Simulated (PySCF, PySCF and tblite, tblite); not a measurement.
**C₇H₇NSi: telling isomers apart by computed NMR**

Aim: see whether computed shieldings tell isomers of C₇H₇NSi apart.

Computed with tblite 0.8.0 (tight binding) and PySCF 2.14.0 (DFT, with response routines of our own); each step states its level. Atoms count from 0 throughout.

## 1. The starting structure

16 atoms, charge 0, multiplicity 1; geometry from: MMFF94s geometry. This is the first candidate.

Bonds of the start (Å): C0–C1 1.19, C0–H9 1.07, C1–C2 1.45, C2–C7 1.39, C2–N3 1.35, C4–C5 1.38, C4–H10 1.08, C5–C6 1.39, C5–H11 1.09, C6–C7 1.40, C6–H12 1.09, C7–Si8 1.87, N3–C4 1.35, Si8–H13 1.48, Si8–H14 1.49, Si8–H15 1.48.

## 2. GFN2-xTB relaxation, isomer A, conformer 1

What the job is given:

```
{"job": {"xc": "GFN2-xTB", "basis": "xTB", "kind": "relax"}, "charge": 0, "multiplicity": 1}
C     -1.829100     2.690000    -0.145700
C     -0.978500     1.866700    -0.072300
C      0.077700     0.877700     0.040600
N      1.287200     1.454100     0.204300
C      2.343700     0.615700     0.327200
C      2.240500    -0.759600     0.257300
C      0.984800    -1.316900     0.075400
C     -0.145100    -0.492300    -0.033800
Si    -1.829100    -1.256100    -0.278400
H     -2.598000     3.438100    -0.211600
H      3.301800     1.104200     0.457800
H      3.124400    -1.385400     0.353300
H      0.894600    -2.403700     0.041200
H     -2.733300    -0.890900     0.839200
H     -2.432500    -0.799000    -1.563100
H     -1.716600    -2.733600    -0.302600
```

The run is started by

```
OMP_NUM_THREADS=1 python ens_run.py task.json out
```

One launch serves the whole session.

The log of the run:

```text
step      E/eV     max force
  0    -628.93349    2.550
  1    -628.87468    5.951
  2    -629.03397    0.963
  3    -629.04475    0.521
  4    -629.05146    0.180
  5    -629.05636    0.155
  6    -629.06034    0.194
  7    -629.06260    0.120
  8    -629.06384    0.093
  9    -629.06482    0.082
 10    -629.06558    0.066
 11    -629.06605    0.052
 12    -629.06642    0.047
 13    -629.06687    0.075
 14    -629.06749    0.084
 15    -629.06821    0.081
 16    -629.06883    0.063
 17    -629.06929    0.060
 18    -629.06968    0.053
 19    -629.07010    0.065
 20    -629.07057    0.054
 21    -629.07114    0.072
 22    -629.07186    0.087
 23    -629.07270    0.095
 24    -629.07351    0.098
 25    -629.07418    0.064
 26    -629.07470    0.056
 27    -629.07519    0.059
 28    -629.07569    0.068
 29    -629.07612    0.053
 30    -629.07639    0.036
 31    -629.07639    0.036
 32    -629.07648    0.021
 33    -629.07659    0.086
 34    -629.07660    0.111
 35    -629.07667    0.024
 36    -629.07671    0.013
 37    -629.07678    0.037
 38    -629.07681    0.026
 39    -629.07684    0.013
 40    -629.07687    0.023
 41    -629.07690    0.032
 42    -629.07693    0.025
 43    -629.07696    0.012
 44    -629.07698    0.012
 45    -629.07700    0.025
 46    -629.07703    0.026
 47    -629.07705    0.014
 48    -629.07707    0.010
 49    -629.07707    0.009
 50    -629.07708    0.009
 51    -629.07708    0.005
 52    -629.07709    0.006
 53    -629.07709    0.009
 54    -629.07710    0.010
 55    -629.07710    0.006
 56    -629.07711    0.005
 57    -629.07711    0.007
 58    -629.07711    0.006
 59    -629.07711    0.004
```

Hardware: 1 thread of Arm Neoverse N1, shared host.

Relaxing gained 0.144 eV and moved the atoms by 0.09 Å on average (rms).

## 3. Shieldings, isomer A, conformer 1: PBE0/pcSseg-1

What the job is given:

```
{"job": {"xc": "PBE0", "basis": "pcSseg-1", "kind": "nmr", "pop": true}, "charge": 0, "multiplicity": 1}
C     -1.883389     2.566368    -0.156204
C     -0.969151     1.793174    -0.065259
C      0.117191     0.886015     0.043553
N      1.322128     1.422951     0.214949
C      2.358379     0.615701     0.320840
C      2.253893    -0.766335     0.261745
C      0.995020    -1.317509     0.082891
C     -0.120547    -0.496833    -0.032458
Si    -1.862036    -1.178404    -0.277646
H     -2.681881     3.242830    -0.235590
H      3.315276     1.103153     0.458813
H      3.129742    -1.390490     0.352986
H      0.876688    -2.391492     0.033068
H     -2.704499    -0.760394     0.842710
H     -2.399542    -0.680186    -1.543630
H     -1.754872    -2.639605    -0.312179
```

The log of the run:

```text
coarse grid: 14632 points
cycle   1  E = -614.4609513303  dE =  1.520e+00  |g| = 4.019e-01  |ddm| = 4.121e+00
cycle   2  E = -614.4655319850  dE = -4.581e-03  |g| = 4.011e-01  |ddm| = 1.099e+00
cycle   3  E = -614.5012071315  dE = -3.568e-02  |g| = 7.976e-02  |ddm| = 4.642e-01
cycle   4  E = -614.5022541066  dE = -1.047e-03  |g| = 3.504e-02  |ddm| = 8.920e-02
cycle   5  E = -614.5025024463  dE = -2.483e-04  |g| = 1.180e-02  |ddm| = 4.932e-02
cycle   6  E = -614.5025351337  dE = -3.269e-05  |g| = 4.043e-03  |ddm| = 1.583e-02
cycle   7  E = -614.5025392621  dE = -4.128e-06  |g| = 1.323e-03  |ddm| = 4.469e-03
final grid: 138984 points
cycle   8  E = -614.5547982247  dE = -3.324e-05  |g| = 6.127e-03  |ddm| = 6.489e-02
cycle   9  E = -614.5547924428  dE =  5.782e-06  |g| = 7.907e-03  |ddm| = 1.493e-02
cycle  10  E = -614.5548064164  dE = -1.397e-05  |g| = 2.390e-03  |ddm| = 8.518e-03
cycle  11  E = -614.5548078938  dE = -1.477e-06  |g| = 4.161e-04  |ddm| = 2.502e-03
cycle  12  E = -614.5548079321  dE = -3.833e-08  |g| = 1.522e-04  |ddm| = 4.994e-04
cycle  13  E = -614.5548079381  dE = -5.909e-09  |g| = 3.487e-05  |ddm| = 1.901e-04
cycle  14  E = -614.5548079383  dE = -2.351e-10  |g| = 1.632e-05  |ddm| = 5.002e-05
converged SCF energy = -614.5548079383

GIAO shielding tensors (ppm)
atom      isotropic    diamagn.    paramagn.     s11        s22        s33       span
  0 C       96.113     260.314    -164.202     39.384     44.265    204.690    165.306
  1 C       98.366     251.011    -152.645     -4.161      7.472    291.787    295.947
  2 C       34.043     253.959    -219.917    -78.444     38.833    141.740    220.184
  3 N      -96.168     325.897    -422.065   -411.288   -173.572    296.355    707.643
  4 C       30.272     248.393    -218.122    -78.559     21.136    148.237    226.795
  5 C       59.648     257.709    -198.061    -52.167     52.925    178.186    230.353
  6 C       37.435     250.383    -212.948    -82.537     22.293    172.550    255.087
  7 C       50.931     261.860    -210.929    -49.196     14.600    187.388    236.584
  8 Si     419.610     880.964    -461.354    376.640    423.311    458.880     82.239
  9 H       28.651      34.364      -5.713     24.249     25.295     36.408     12.159
 10 H       22.741      28.191      -5.450     18.700     23.197     26.327      7.626
 11 H       24.389      30.053      -5.664     21.891     23.795     27.480      5.589
 12 H       23.545      31.834      -8.290     19.655     22.499     28.480      8.825
 13 H       27.007      28.834      -1.827     23.295     26.194     31.532      8.237
 14 H       27.006      28.831      -1.825     23.292     26.194     31.530      8.238
 15 H       27.433      29.248      -1.815     23.494     26.374     32.431      8.938
```

Wall time 65 s (1 thread of Arm Neoverse N1, shared host).

This run: HOMO -7.32 eV, LUMO -1.52 eV; dipole 1.92 D.

The fields below are evaluated on a grid from the run's orbitals.

Frontier orbitals at PBE0/pcSseg-1, with the share of their density that lies nearest to each atom:

```
orbital  energy (eV)                                                  lies on
   HOMO        -7.32  C0 23 %; C5, C7 about 15 % each; C1, C2 about 12 % each
   LUMO        -1.52                 C2 21 %; C0, C5 about 15 % each; N3 10 %
```

ELF in a plane through or near 14 of the atoms.

Ten even steps from '0' (0.00) to '9' (1.00):
```
0000000000000000000000000000
0000000000000000000000000000
0000000000000000000000000000
0000000000000000011000000000
0000002100267300244348840000
0000079940599700577689993000
0000299993677713687449992000
0000059941823748247357720000
0000000441557377747863100000
0000245567203875223320000000
0003999726757116511000000000
0001999757348469401320000000
0000164017874364562330000000
0000000069994025120220000000
0000000069991089996200000000
0000000004400399998200000000
0000000000000399997100000000
0000000000000025641000000000
0000000000000000000000000000
0000000000000000000000000000
```
The map spans 12.1 Å across and 11.2 Å up, centred on the molecule. Atoms in the plane (x, y in Å): C0 (2.5, 2.0), C1 (1.4, 1.5), C2 (0.1, 0.9), N3 (-0.9, 1.7), C4 (-2.1, 1.2), C5 (-2.4, -0.1), C6 (-1.3, -1.0), C7 (0.0, -0.5), Si8 (1.5, -1.6), H9 (3.5, 2.4), H10 (-2.9, 2.0), H11 (-3.4, -0.5), H12 (-1.5, -2.1), H15 (1.0, -3.0).

On the surface of density 0.002 e/bohr³ the electrostatic potential runs from -1.74 V near N3 to 1.38 V near H9.

## 4. Boltzmann average, isomer A: properties at PBE0/pcSseg-1

What the job is given:

```
{"job": {"study": "conf", "smiles": "C#Cc1ncccc1[SiH3]", "search": {"seed": 3843, "n_embed": 45, "ff_keep": 10, "window": 2.5, "nmax": 3, "temps": [250, 298.15, 350], "t_ref": 298.15, "order": 0.002}, "level": {"nmr": {"xc": "PBE0", "basis": "pcSseg-1"}}, "kind": "conf"}, "charge": 0, "multiplicity": 1}
C     -1.883389     2.566368    -0.156204
C     -0.969151     1.793174    -0.065259
C      0.117191     0.886015     0.043553
N      1.322128     1.422951     0.214949
C      2.358379     0.615701     0.320840
C      2.253893    -0.766335     0.261745
C      0.995020    -1.317509     0.082891
C     -0.120547    -0.496833    -0.032458
Si    -1.862036    -1.178404    -0.277646
H     -2.681881     3.242830    -0.235590
H      3.315276     1.103153     0.458813
H      3.129742    -1.390490     0.352986
H      0.876688    -2.391492     0.033068
H     -2.704499    -0.760394     0.842710
H     -2.399542    -0.680186    -1.543630
H     -1.754872    -2.639605    -0.312179
```

The log of the run:

```text
conformer  sym    E(xTB)   E(DFT)   G(298.15 K)  weight  dipole/D
    1     Cs      0.000    0.000    0.000   1.0000    1.921

mean shielding (ppm) by class
class atoms           250 K   298.15 K      350 K
  0 C  0             96.113     96.113     96.113
  1 C  1             98.366     98.366     98.366
  2 C  2             34.043     34.043     34.043
  3 N  3            -96.168    -96.168    -96.168
  4 C  4             30.272     30.272     30.272
  5 C  5             59.648     59.648     59.648
  6 C  6             37.435     37.435     37.435
  7 C  7             50.931     50.931     50.931
  8 Si 8             419.61     419.61     419.61
  9 H  9             28.651     28.651     28.651
 10 H  10            22.741     22.741     22.741
 11 H  11            24.389     24.389     24.389
 12 H  12            23.545     23.545     23.545
 13 H  13,14,15      27.149     27.149     27.149
```

Hardware: 1 thread of Arm Neoverse N1, shared host.

The search (ETKDG, MMFF94s, GFN2-xTB) embedded 45 structures, kept 1 distinct ones after the force field and 1 after xTB; 1 was carried on (window 2.5 kcal/mol at the search's own energies). Energies: PBE0/pcSseg-1 with D3(BJ).

Conformer by conformer (298 K):

```
no.  group  mirror pair  ΔE xTB  ΔE DFT    ΔG  weight (%)  μ (D)     A, B, C (GHz)
  1     Cs           no    0.00    0.00  0.00       100.0   1.92  1.98, 1.37, 0.82
```

Energies in kcal/mol. ΔG holds xTB vibrations and rotation, symmetry numbers and mirror pairs.

Shifts against references run at the same level (1H TMS 31.72, 13C TMS 186.9, 15N NH3 267.7, 29Si TMS 349.2 ppm of shielding), by class of atoms, at 298 K:

```
        atoms                                          environment  average
           C4                  aromatic CH next to a ring nitrogen    156.7
           C2  substituted aromatic carbon next to a ring nitrogen    152.9
           C6                                          aromatic CH    149.5
           C7                          substituted aromatic carbon    136.0
           C5                                          aromatic CH    127.3
           C0                               terminal alkyne carbon     90.8
           C1                                        alkyne carbon     88.6
          H10   hydrogen on an aromatic CH next to a ring nitrogen     8.98
          H12                           hydrogen on an aromatic CH     8.17
          H11                           hydrogen on an aromatic CH     7.33
H13, H14, H15                    hydrogen on a silicon bonded to C     4.57
           H9                 hydrogen on a terminal alkyne carbon     3.07
           N3                          pyridine-type ring nitrogen    363.9
          Si8                             silicon bonded to C, 3 H    -70.5
```

Effective distances for nuclear Overhauser effects, ⟨r⁻⁶⟩^(−1/6) over all pairs of two classes (Å): H11···H12 2.49; H10···H11 2.50; H12···H13 3.12.

## 5. GFN2-xTB relaxation, isomer B, conformer 1

What the job is given:

```
{"job": {"xc": "GFN2-xTB", "basis": "xTB", "kind": "relax"}, "charge": 0, "multiplicity": 1}
C      4.123900    -0.083000     0.075500
C      2.910300    -0.042300     0.041400
C      1.496600    -0.011200     0.025300
C      0.732800    -0.629700     0.998500
C     -0.661300    -0.581900     0.957100
C     -1.273200     0.110400    -0.103200
Si    -3.123700     0.244700    -0.264800
N     -0.537600     0.736100    -1.066600
C      0.813100     0.654600    -0.986000
H      5.175800    -0.110900     0.103000
H      1.216800    -1.173500     1.817200
H     -1.251500    -1.075700     1.721800
H     -3.586900     1.658000    -0.188300
H     -3.767600    -0.484100     0.865900
H     -3.613900    -0.372300    -1.520500
H      1.338900     1.169600    -1.772100
```

The log of the run:

```text
step      E/eV     max force
  0    -628.91707    2.058
  1    -628.97195    3.850
  2    -628.99021    2.634
  3    -629.03927    0.570
  4    -629.04532    0.221
  5    -629.04838    0.205
  6    -629.05165    0.129
  7    -629.05289    0.104
  8    -629.05510    0.114
  9    -629.05633    0.105
 10    -629.05739    0.072
 11    -629.05835    0.092
 12    -629.05933    0.090
 13    -629.05997    0.061
 14    -629.06030    0.042
 15    -629.06051    0.036
 16    -629.06051    0.036
 17    -629.06059    0.032
 18    -629.06070    0.116
 19    -629.06082    0.054
 20    -629.06091    0.043
 21    -629.06114    0.027
 22    -629.06133    0.044
 23    -629.06148    0.038
 24    -629.06164    0.047
 25    -629.06188    0.051
 26    -629.06217    0.044
 27    -629.06243    0.040
 28    -629.06262    0.032
 29    -629.06279    0.036
 30    -629.06297    0.033
 31    -629.06311    0.024
 32    -629.06318    0.019
 33    -629.06322    0.017
 34    -629.06326    0.014
 35    -629.06330    0.017
 36    -629.06334    0.015
 37    -629.06337    0.019
 38    -629.06340    0.020
 39    -629.06343    0.018
 40    -629.06347    0.016
 41    -629.06349    0.010
 42    -629.06350    0.012
 43    -629.06352    0.011
 44    -629.06354    0.013
 45    -629.06356    0.011
 46    -629.06358    0.012
 47    -629.06360    0.013
 48    -629.06362    0.014
 49    -629.06364    0.012
 50    -629.06366    0.011
 51    -629.06368    0.011
 52    -629.06370    0.010
 53    -629.06372    0.009
 54    -629.06372    0.005
 55    -629.06372    0.003
```

Hardware: 1 thread of Arm Neoverse N1, shared host.

Gain 0.147 eV; displacement 0.06 Å root mean square.

## 6. Shieldings, isomer B, conformer 1: PBE0/pcSseg-1

What the job is given:

```
{"job": {"xc": "PBE0", "basis": "pcSseg-1", "kind": "nmr", "pop": false}, "charge": 0, "multiplicity": 1}
C      4.087883    -0.055747     0.038521
C      2.887146    -0.041413     0.043464
C      1.474500    -0.020658     0.043387
C      0.733241    -0.658911     1.038872
C     -0.645834    -0.599602     0.978873
C     -1.263442     0.088777    -0.063086
Si    -3.134910     0.257137    -0.279284
N     -0.547262     0.695270    -1.009570
C      0.765210     0.645716    -0.962374
H      5.136893    -0.068439     0.034706
H      1.239871    -1.185964     1.835779
H     -1.250402    -1.082151     1.732747
H     -3.487206     1.675031    -0.237116
H     -3.780001    -0.459277     0.826545
H     -3.515950    -0.337948    -1.558688
H      1.292664     1.157125    -1.758446
```

The log of the run:

```text
coarse grid: 14632 points
cycle   1  E = -614.4655415758  dE =  1.505e+00  |g| = 3.753e-01  |ddm| = 4.145e+00
cycle   2  E = -614.4668614608  dE = -1.320e-03  |g| = 3.891e-01  |ddm| = 1.104e+00
cycle   3  E = -614.4987311996  dE = -3.187e-02  |g| = 1.308e-01  |ddm| = 5.628e-01
cycle   4  E = -614.5021469984  dE = -3.416e-03  |g| = 4.938e-02  |ddm| = 1.638e-01
cycle   5  E = -614.5027132982  dE = -5.663e-04  |g| = 1.887e-02  |ddm| = 6.173e-02
cycle   6  E = -614.5027905181  dE = -7.722e-05  |g| = 4.534e-03  |ddm| = 1.795e-02
cycle   7  E = -614.5027948795  dE = -4.361e-06  |g| = 2.103e-03  |ddm| = 7.254e-03
final grid: 138984 points
cycle   8  E = -614.5545992611  dE = -2.929e-05  |g| = 6.201e-03  |ddm| = 5.923e-02
cycle   9  E = -614.5545933856  dE =  5.876e-06  |g| = 7.843e-03  |ddm| = 1.580e-02
cycle  10  E = -614.5546087689  dE = -1.538e-05  |g| = 1.669e-03  |ddm| = 9.049e-03
cycle  11  E = -614.5546095021  dE = -7.333e-07  |g| = 3.854e-04  |ddm| = 2.033e-03
cycle  12  E = -614.5546095316  dE = -2.942e-08  |g| = 1.713e-04  |ddm| = 4.380e-04
cycle  13  E = -614.5546095379  dE = -6.381e-09  |g| = 6.109e-05  |ddm| = 1.738e-04
cycle  14  E = -614.5546095387  dE = -7.965e-10  |g| = 2.041e-05  |ddm| = 7.900e-05
converged SCF energy = -614.5546095387

GIAO shielding tensors (ppm)
atom      isotropic    diamagn.    paramagn.     s11        s22        s33       span
  0 C       94.591     259.244    -164.652     34.572     44.268    204.935    170.363
  1 C      100.455     245.111    -144.656     -3.712      6.894    298.183    301.895
  2 C       64.877     263.796    -198.920    -39.607     58.875    175.362    214.970
  3 C       42.111     248.928    -206.817    -69.870     23.650    172.553    242.423
  4 C       51.135     256.251    -205.116    -71.789     51.472    173.721    245.510
  5 C       20.367     254.177    -233.810    -78.189    -15.438    154.728    232.917
  6 Si     422.962     879.755    -456.792    393.981    412.680    462.226     68.245
  7 N     -113.214     330.409    -443.623   -452.240   -194.168    306.764    759.004
  8 C       27.386     246.229    -218.843    -81.912     25.145    138.925    220.838
  9 H       28.686      33.771      -5.085     24.473     25.204     36.379     11.906
 10 H       23.733      31.219      -7.485     20.346     22.599     28.255      7.909
 11 H       23.887      32.056      -8.169     20.738     22.133     28.791      8.053
 12 H       27.131      27.815      -0.684     23.926     25.587     31.881      7.954
 13 H       27.307      28.196      -0.889     23.577     26.549     31.795      8.218
 14 H       27.132      27.839      -0.707     23.917     25.596     31.882      7.965
 15 H       22.476      30.277      -7.801     18.339     21.149     27.939      9.600
```

It took 47 s on 1 thread of Arm Neoverse N1, shared host.

Key values: HOMO -7.30 eV, LUMO -1.65 eV; dipole 1.96 D.

## 7. Averages, isomer B: properties at PBE0/pcSseg-1

What the job is given:

```
{"job": {"study": "conf", "smiles": "C#Cc1ccc([SiH3])nc1", "search": {"seed": 3843, "n_embed": 45, "ff_keep": 10, "window": 2.5, "nmax": 3, "temps": [250, 298.15, 350], "t_ref": 298.15, "order": 0.002}, "level": {"nmr": {"xc": "PBE0", "basis": "pcSseg-1"}}, "kind": "conf"}, "charge": 0, "multiplicity": 1}
C      4.087883    -0.055747     0.038521
C      2.887146    -0.041413     0.043464
C      1.474500    -0.020658     0.043387
C      0.733241    -0.658911     1.038872
C     -0.645834    -0.599602     0.978873
C     -1.263442     0.088777    -0.063086
Si    -3.134910     0.257137    -0.279284
N     -0.547262     0.695270    -1.009570
C      0.765210     0.645716    -0.962374
H      5.136893    -0.068439     0.034706
H      1.239871    -1.185964     1.835779
H     -1.250402    -1.082151     1.732747
H     -3.487206     1.675031    -0.237116
H     -3.780001    -0.459277     0.826545
H     -3.515950    -0.337948    -1.558688
H      1.292664     1.157125    -1.758446
```

The log of the run:

```text
conformer  sym    E(xTB)   E(DFT)   G(298.15 K)  weight  dipole/D
    1     Cs      0.000    0.000    0.000   1.0000    1.957

mean shielding (ppm) by class
class atoms           250 K   298.15 K      350 K
  0 C  0             94.591     94.591     94.591
  1 C  1            100.455    100.455    100.455
  2 C  2             64.877     64.877     64.877
  3 C  3             42.111     42.111     42.111
  4 C  4             51.135     51.135     51.135
  5 C  5             20.367     20.367     20.367
  6 Si 6            422.962    422.962    422.962
  7 N  7           -113.215   -113.215   -113.215
  8 C  8             27.386     27.386     27.386
  9 H  9             28.686     28.686     28.686
 10 H  10            23.733     23.733     23.733
 11 H  11            23.887     23.887     23.887
 12 H  12,13,14       27.19      27.19      27.19
 13 H  15            22.476     22.476     22.476
```

Hardware: 1 thread of Arm Neoverse N1, shared host.

The search (ETKDG, MMFF94s, GFN2-xTB) embedded 45 structures, kept 1 distinct ones after the force field and 1 after xTB; 1 was carried on (window 2.5 kcal/mol at the search's own energies). Energies: PBE0/pcSseg-1 with D3(BJ).

Conformer by conformer (298 K):

```
no.  group  mirror pair  ΔE xTB  ΔE DFT    ΔG  weight (%)  μ (D)     A, B, C (GHz)
  1     Cs           no    0.00    0.00  0.00       100.0   1.96  5.54, 0.70, 0.63
```

Energies in kcal/mol. ΔG holds xTB vibrations and rotation, symmetry numbers and mirror pairs.

Shifts against references run at the same level (1H TMS 31.72, 13C TMS 186.9, 15N NH3 267.7, 29Si TMS 349.2 ppm of shielding), by class of atoms, at 298 K:

```
        atoms                                          environment  average
           C5  substituted aromatic carbon next to a ring nitrogen    166.6
           C8                  aromatic CH next to a ring nitrogen    159.5
           C3                                          aromatic CH    144.8
           C4                                          aromatic CH    135.8
           C2                          substituted aromatic carbon    122.0
           C0                               terminal alkyne carbon     92.3
           C1                                        alkyne carbon     86.5
          H15   hydrogen on an aromatic CH next to a ring nitrogen     9.24
          H10                           hydrogen on an aromatic CH     7.98
          H11                           hydrogen on an aromatic CH     7.83
H12, H13, H14                    hydrogen on a silicon bonded to C     4.53
           H9                 hydrogen on a terminal alkyne carbon     3.03
          Si6                             silicon bonded to C, 3 H    -73.8
           N7                          pyridine-type ring nitrogen    380.9
```

Effective distances for nuclear Overhauser effects, ⟨r⁻⁶⟩^(−1/6) over all pairs of two classes (Å): H10···H11 2.49; H11···H12 3.22.

(Continued in part 2 of 4.)
